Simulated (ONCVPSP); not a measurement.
# Palladium: generating and testing an ONCV potential

Do these settings give a usable potential? It is generated, then checked for transferability, scattering, ghosts and hardness.

Method: ONCVPSP 4.0.1, LDA (Perdew-Wang 92), scalar-relativistic.

### 1 The design

The settings as typed:

* element: palladium (Pd, Z = 46)
* type: optimised norm-conserving Vanderbilt (ONCV)
* frozen core: [Ar] 3d10
* valence charge: 18
* reference configuration: 4s2 4p6 4d9.5 (charge +0.5)
* partial waves: 4s: rc 1.35 bohr, ncon 5, nbas 9, qcut 7.7 1/bohr, 1 projector; 4p: rc 1.45 bohr, ncon 4, nbas 7, qcut 11.5 1/bohr, 2 projectors, debl 0.9 Ha; 4d: rc 1.80 bohr, ncon 4, nbas 8, qcut 8.9 1/bohr, 2 projectors, debl 1.5 Ha
* local potential: polynomial inside 1.25 bohr (lpopt 5, dvloc0 1 Ha)
* core correction: Teter function fitted to the true core (icmod 2), fcfact 0.25

### 2 The generation run

The input, Pd.dat:

```
# ATOM AND REFERENCE CONFIGURATION
# atsym  z   nc   nv     iexc    psfile
  Pd 46.00    6    3  -001012      upf
#
#   n    l    f
    1    0    2.00
    2    0    2.00
    2    1    6.00
    3    0    2.00
    3    1    6.00
    3    2   10.00
    4    0    2.00
    4    1    6.00
    4    2    9.50
#
# PSEUDOPOTENTIAL AND OPTIMIZATION
# lmax
    2
#
#   l,   rc,      ep,       ncon, nbas, qcut
    0    1.35    0.00    5    9    7.70
    1    1.45    0.00    4    7   11.50
    2    1.80    0.00    4    8    8.90
#
# LOCAL POTENTIAL
# lloc, lpopt,  rc(5),   dvloc0
    4    5    1.25    1.00
#
# VANDERBILT-KLEINMAN-BYLANDER PROJECTORs
# l, nproj, debl
    0    1    0.40
    1    2    0.90
    2    2    1.50
#
# MODEL CORE CHARGE
# icmod, fcfact, rcfact
    2    0.25    0.65
#
# LOG DERIVATIVE ANALYSIS
# epsh1, epsh2, depsh
   -5.00    5.00    0.04
#
# OUTPUT GRID
# rlmax, drl
    6.00    0.01
#
# TEST CONFIGURATIONS
# ncnf
    4
# nvcnf
#   n    l    f
    3
    4    0    2.00
    4    1    6.00
    4    2   10.00
#
    3
    4    0    2.00
    4    1    6.00
    4    2    9.00
#
    3
    4    0    2.00
    4    1    6.00
    4    2    8.00
#
    3
    4    0    1.00
    4    1    6.00
    4    2   10.00
#
```

Launch:

```console
oncvpsp.x < Pd.dat > Pd.out
```

What the program wrote to Pd.out (without the consistency checks and plot data):

```text
ONCVPSP  (Optimized Norm-Conservinng Vanderbilt PSeudopotential)
scalar-relativistic version 4.0.1

#   n    l    f        energy (Ha)
    1    0    2.00    -8.8716733E+02
    2    0    2.00    -1.2972633E+02
    2    1    6.00    -1.1640528E+02
    3    0    2.00    -2.3529942E+01
    3    1    6.00    -1.9151292E+01
    3    2   10.00    -1.2173878E+01
    4    0    2.00    -3.3350071E+00
    4    1    6.00    -2.0817012E+00
    4    2    9.50    -3.4113251E-01

Reference configufation results
  iterations    28
  all-electron total energy (Ha)   -5.04100913D+03

Begin loop to  construct optimized pseudo wave functions
and semi-local pseudopoentials for all angular momenta

Calculating optimized projector #   1

 for l=   0

    Fraction of norm inside rc  0.889386
    Optimizing pswf for qcut=   7.69 a_B^-1,  ecut=  29.54 Ha
    Residual kinetic energy error=  9.25D-04 Ha

    Energy error per electron        Cutoff
         Ha          eV             Ha
         0.01000     0.27211       22.90
         0.00100     0.02721       29.82
         0.00010     0.00272      110.31
         0.00001     0.00027      130.89

WARNING wellstate: negative energy specified for n= 5 l=  1
WARNING scattering state with energy  0.25000000
WARNING will be used for the first projector

   Wellstate for l =  1  n =  5
     eigenvalue =   0.2500
     asymptotic potential =   0.7500
     half-point radius =  2.9864

Calculating optimized projector #   1

 for l=   1

    Fraction of norm inside rc  0.862872
    Optimizing pswf for qcut=  11.51 a_B^-1,  ecut=  66.23 Ha
    Residual kinetic energy error=  8.66D-08 Ha

    Energy error per electron        Cutoff
         Ha          eV             Ha
         0.01000     0.27211       24.18
         0.00100     0.02721       36.73
         0.00010     0.00272       45.70
         0.00001     0.00027       52.47

Calculating optimized projector #   2

 for l=   1

    Fraction of norm inside rc  0.068848
    Optimizing pswf for qcut=  11.51 a_B^-1,  ecut=  66.23 Ha
    Residual kinetic energy error=  1.72D-08 Ha

    Energy error per electron        Cutoff
         Ha          eV             Ha
         0.01000     0.27211       11.78
         0.00100     0.02721       32.28
         0.00010     0.00272       42.63
         0.00001     0.00027       50.66

   Wellstate for l =  2  n =  6
     eigenvalue =   1.1589
     asymptotic potential =   1.6589
     half-point radius =  4.9275

Calculating optimized projector #   1

 for l=   2

    Fraction of norm inside rc  0.723274
    Optimizing pswf for qcut=   8.91 a_B^-1,  ecut=  39.67 Ha
    Residual kinetic energy error=  2.17D-07 Ha

    Energy error per electron        Cutoff
         Ha          eV             Ha
         0.01000     0.27211       21.00
         0.00100     0.02721       26.49
         0.00010     0.00272       31.09
         0.00001     0.00027       34.56

Calculating optimized projector #   2

 for l=   2

    Fraction of norm inside rc  0.074992
    Optimizing pswf for qcut=   8.91 a_B^-1,  ecut=  39.67 Ha
    Residual kinetic energy error=  2.67D-07 Ha

    Energy error per electron        Cutoff
         Ha          eV             Ha
         0.01000     0.27211       18.55
         0.00100     0.02721       25.05
         0.00010     0.00272       30.37
         0.00001     0.00027       34.44

Construct Vanderbilt / Kleinmman-Bylander projectors

B matrix Hermiticity error, ll=   1
   1   2    3.2631E-04

  Orthonormal projector coefficients  7.8810E+00  7.5841E-01

B matrix Hermiticity error, ll=   2
   1   2   -1.2960E-04

  Orthonormal projector coefficients -8.6132E-01 -2.5153E-01

Model core correction analysis
  based on d2Exc/dn_idn_j

d2excae - all-electron derivatives

   -3.097418D-02   -2.806177D-02   -1.724044D-02
   -2.806188D-02   -2.644736D-02   -1.792933D-02
   -1.724061D-02   -1.792942D-02   -1.752444D-02

d2excps - pseudofunction derivatives with no core correction

   -3.866819D-02   -3.397662D-02   -1.958573D-02
   -3.397699D-02   -3.110704D-02   -1.997464D-02
   -1.958607D-02   -1.997480D-02   -1.870535D-02

rms 2nd derivative error    4.367141E-03

amplitude prefactor, scale prefactor
   11.6962    1.1504

d2excps - pseudofunction derivatives with core correction

   -3.080982D-02   -2.837781D-02   -1.769886D-02
   -2.837789D-02   -2.698545D-02   -1.853107D-02
   -1.769901D-02   -1.853115D-02   -1.816429D-02

rms 2nd derivative error    4.796009E-04

Pseudoatom total energy -127.839079

Diagnostic tests using Vanderbilt-Kleinman-Bylander pseudopotentials
  1 or more projectors used as specified by nproj input data

   l    rcore       rmatch      e in        delta e   norm test  slope test

   0   1.3516130   1.3926509  -3.3350071  -0.0000052   0.9999959   0.9999966

   1   1.4522057   1.4962978  -2.0817012   0.0000066   1.0001526   1.0001696
   1   1.4522057   1.4962978   0.2500000   0.0000577   1.0004062   1.0004062

   2   1.8011730   1.8558606  -0.3411325  -0.0000058   1.0000958   1.0000949
   2   1.8011730   1.8558606   1.1588675  -0.0000006   1.0002500   1.0002500

 Testing for bound ghosts
   n   l    E NL Schr. Eq   E Basis Diag.   E Cutoff

   1   0       -3.335012       -3.335006    144.32

   2   1       -2.081695       -2.081675    105.96

   3   2       -0.341138       -0.339682    106.25

 Testing for highly-localized positive-energy ghosts
       l    <radius>/rc     E Basis Diag.   E Cutoff

Test configuration 0

   n   l     f        eae           eps        diff
   1   0  2.0000 -887.16732724
   2   0  2.0000 -129.72632516
   2   1  6.0000 -116.40528451
   3   0  2.0000  -23.52994242
   3   1  6.0000  -19.15129194
   3   2 10.0000  -12.17387847
   4   0  2.0000   -3.33500709   -3.33501233   -5.24D-06
   4   1  6.0000   -2.08170122   -2.08169462    6.60D-06
   4   2  9.5000   -0.34113251   -0.34113829   -5.78D-06

    Total energies and differences
      AE_ref= -5.04100913D+03  AE_tst= -5.04100913D+03  dif=  0.00D+00
      PS_ref= -1.27839079D+02  PS_tst= -1.27839079D+02  dif=  1.19D-12
      PSP excitation error= -1.19D-12

Test configuration 1

   n   l     f        eae           eps        diff
   1   0  2.0000 -886.97297353
   2   0  2.0000 -129.53116388
   2   1  6.0000 -116.21021922
   3   0  2.0000  -23.33433941
   3   1  6.0000  -18.95569053
   3   2 10.0000  -11.97827541
   4   0  2.0000   -3.13968288   -3.13978398   -1.01D-04
   4   1  6.0000   -1.88747858   -1.88751830   -3.97D-05
   4   2 10.0000   -0.15834450   -0.15834283    1.67D-06

    Total energies and differences
      AE_ref= -5.04100913D+03  AE_tst= -5.04113291D+03  dif= -1.24D-01
      PS_ref= -1.27839079D+02  PS_tst= -1.27962862D+02  dif= -1.24D-01
      PSP excitation error= -3.80D-06

Test configuration 2

   n   l     f        eae           eps        diff
   1   0  2.0000 -887.39027911
   2   0  2.0000 -129.95060427
   2   1  6.0000 -116.62943319
   3   0  2.0000  -23.75413612
   3   1  6.0000  -19.37548371
   3   2 10.0000  -12.39816116
   4   0  2.0000   -3.55688647   -3.55676346    1.23D-04
   4   1  6.0000   -2.30170302   -2.30164165    6.14D-05
   4   2  9.0000   -0.54709510   -0.54709480    2.95D-07

    Total energies and differences
      AE_ref= -5.04100913D+03  AE_tst= -5.04078794D+03  dif=  2.21D-01
      PS_ref= -1.27839079D+02  PS_tst= -1.27617883D+02  dif=  2.21D-01
      PSP excitation error= -7.77D-06

Test configuration 3

   n   l     f        eae           eps        diff
   1   0  2.0000 -887.90661222
   2   0  2.0000 -130.47109387
   2   1  6.0000 -117.14958711
   3   0  2.0000  -24.27219343
   3   1  6.0000  -19.89353683
   3   2 10.0000  -12.91673445
   4   0  2.0000   -4.06266112   -4.06210592    5.55D-04
   4   1  6.0000   -2.80143568   -2.80115622    2.79D-04
   4   2  8.0000   -1.01349086   -1.01331719    1.74D-04

    Total energies and differences
      AE_ref= -5.04100913D+03  AE_tst= -5.04001317D+03  dif=  9.96D-01
      PS_ref= -1.27839079D+02  PS_tst= -1.26843124D+02  dif=  9.96D-01
      PSP excitation error= -1.17D-06

Test configuration 4

   n   l     f        eae           eps        diff
   1   0  2.0000 -887.55885780
   2   0  2.0000 -130.07546372
   2   1  6.0000 -116.75720567
   3   0  2.0000  -23.87711615
   3   1  6.0000  -19.49820342
   3   2 10.0000  -12.51866432
   4   0  1.0000   -3.62256602   -3.62878491   -6.22D-03
   4   1  6.0000   -2.35897008   -2.36287043   -3.90D-03
   4   2 10.0000   -0.58120450   -0.58096221    2.42D-04

    Total energies and differences
      AE_ref= -5.04100913D+03  AE_tst= -5.03776337D+03  dif=  3.25D+00
      PS_ref= -1.27839079D+02  PS_tst= -1.24588969D+02  dif=  3.25D+00
      PSP excitation error= -4.36D-03
```

Run time: 2.7 s. Hardware: 1 thread of Intel Xeon 6975P-C, shared host.

The projector energies used in the p channel were -2.082, 0.250 Ha; the program set a typed value aside.

Partial waves on a coarse radial grid (AE all-electron, PS pseudo):

```
r (bohr)    4p AE   4p PS
   0.090   0.3512  0.0213
   0.180  -0.2739  0.0853
   0.270  -0.6031  0.1907
   0.360  -0.4379  0.3327
   0.450  -0.0371  0.5003
   0.540   0.3857  0.6762
   0.630   0.7264  0.8396
   0.720   0.9546  0.9709
   0.810   1.0774  1.0563
   0.900   1.1166  1.0909
   0.990   1.0961  1.0781
   1.080   1.0372  1.0280
   1.170   0.9562  0.9527
   1.260   0.8649  0.8640
   1.350   0.7713  0.7711
   1.440   0.6804  0.6803
   1.530   0.5951  0.5950
   1.620   0.5171  0.5171
   1.710   0.4469  0.4469
   1.800   0.3846  0.3846
   1.890   0.3298  0.3298
   1.980   0.2820  0.2820
   2.070   0.2406  0.2405
   2.160   0.2048  0.2047
   2.250   0.1740  0.1739
   2.340   0.1476  0.1476
```

Densities times 4π (e/bohr³); a dash where the program caps the true core:

```
r (bohr)  pseudo valence  true core  model core
   0.090           1.711          –       245.7
   0.270           5.787          –       166.6
   0.450           14.16      170.3       74.25
   0.630           21.56      23.68       20.04
   0.810           22.12      2.847        2.68
   0.990           16.73     0.3342     0.08339
   1.170           10.37    0.04011    0.004172
   1.350           5.895   0.004988    0.001439
   1.530           3.322  0.0006425   0.0001408
   1.710           1.918   8.56e-05   0.0001012
   1.890           1.141  1.173e-05   1.145e-05
   2.070          0.6983  1.649e-06   1.339e-05
   2.250          0.4385      2e-07           0
```

### 3 Transferability, from the output's test configurations

Energies count from the reference configuration 4s2 4p6 4d9.5; the error is all-electron less pseudo.

| valence configuration | charge | ΔE all-electron (eV) | error AE − PS (meV) |
| --- | --- | --- | --- |
| 4s2 4p6 4d10 | 0 | -3.368 | -0.1 |
| 4s2 4p6 4d9 | +1 | 6.019 | -0.2 |
| 4s2 4p6 4d8 | +2 | 27.101 | 0.0 |
| 4s1 4p6 4d10 | +1 | 88.321 | -119 |

### 4 Logarithmic derivatives

Taken from the files of the generation run. The phase is arctan(r·R′/R) of the radial function R, unwrapped, with energies in Ha. A pole is an energy at which the radial function vanishes at the test radius. The pseudo phase is shifted by a multiple of π to meet the all-electron one at the reference energy. Levels narrower than the energy grid can be missing from the poles. The last column is the largest difference on the grid between −0.5 and +0.5 Ha.

| channel | radius (bohr) | reference (Ha) | poles AE | poles PS | window around the reference with phases within 0.05 rad (Ha) | largest difference near zero (rad) |
| --- | --- | --- | --- | --- | --- | --- |
| s | 1.37 | -3.34 | -2.20 | -2.20 | below 1.6 | 0.010 |
| p | 1.47 | -2.08 | -1.06 | -1.06 | the whole range | 0.000 |
| d | 1.82 | -0.34 | 0.36 | 0.36 | the whole range | 0.000 |

Phases (rad) along the scan:

```
E (Ha)    s AE    s PS    p AE    p PS
 -4.96   0.639   0.637   1.157   1.157
 -4.48   0.029   0.027   1.081   1.081
 -4.00  -0.772  -0.772   0.951   0.951
 -3.52  -1.200  -1.200   0.680   0.680
 -3.04  -1.400  -1.400   0.025   0.025
 -2.56  -1.512  -1.512  -0.847  -0.847
 -2.08  -1.587  -1.588  -1.266  -1.266
 -1.60  -1.645  -1.646  -1.453  -1.453
 -1.12  -1.694  -1.696  -1.560  -1.560
 -0.64  -1.740  -1.744  -1.635  -1.635
 -0.16  -1.788  -1.794  -1.697  -1.697
  0.32  -1.840  -1.850  -1.756  -1.756
  0.80  -1.902  -1.921  -1.819  -1.819
  1.28  -1.982  -2.016  -1.893  -1.893
  1.76  -2.092  -2.159  -1.994  -1.994
  2.24  -2.258  -2.397  -2.143  -2.143
  2.72  -2.522  -2.818  -2.393  -2.394
  3.20  -2.936  -3.415  -2.831  -2.834
  3.68  -3.438  -3.903  -3.427  -3.431
  4.16  -3.839  -4.186  -3.892  -3.896
  4.64  -4.092  -4.351  -4.157  -4.160
```

### 5 Plane-wave cutoff and ghosts

Read off the output, the cutoffs (Ha) at which the residual kinetic energy of the hardest occupied pseudo-wave falls to 1 and 0.1 mHa per electron: 37 Ha and 110 Ha.

The program's own ghost test: no bound ghost flagged; no localised positive-energy state flagged.

Cutoff (Ha) at which the first wave of each channel reaches a given error (Ha per electron):

```
  error      s     p     d
1.0e-02   22.9  24.2  21.0
3.2e-03   26.0  31.4  23.9
1.0e-03   29.8  36.7  26.5
3.2e-04   65.4  41.3  29.0
1.0e-04  110.3  45.7  31.1
3.2e-05  122.5  49.3  32.9
1.0e-05  130.9  52.5  34.6
```

### 6 Results

| quantity | value |
| --- | --- |
| cutoffs for 1 and 0.1 mHa per electron, occupied waves | 37 Ha and 110 Ha |
| bound ghosts | none found |
| GHOST(+) flags | none at low energy |
| largest test error (AE − PS) | -119 meV, for 4s1 4p6 4d10 |
| largest phase difference near zero energy, channels read | 0.010 rad |
| rms error of d²Exc/dn², without and with the model core | 4.37 and 0.48 mHa |
| projector energies reset by the program | p: -2.082, 0.250 Ha |

What this shows: By total energies transferability is fair for so large an energy: the largest error is 119 meV on 88.3 eV, for 4s1 4p6 4d10. That test lies far up in energy; among those under 40 eV, nearer to bonding, the largest error is 0.2 meV. By its cutoff, 37 Ha for the looser tolerance, it is hard. The tighter tolerance needs 110 Ha, and converged work needs a cutoff nearer that. At the looser tolerance the 4p wave is the slowest; 4s needs 30 Ha. No bound ghost shows below the valence levels. Near zero energy the phases of the channels with partial waves agree within 0.010 rad.
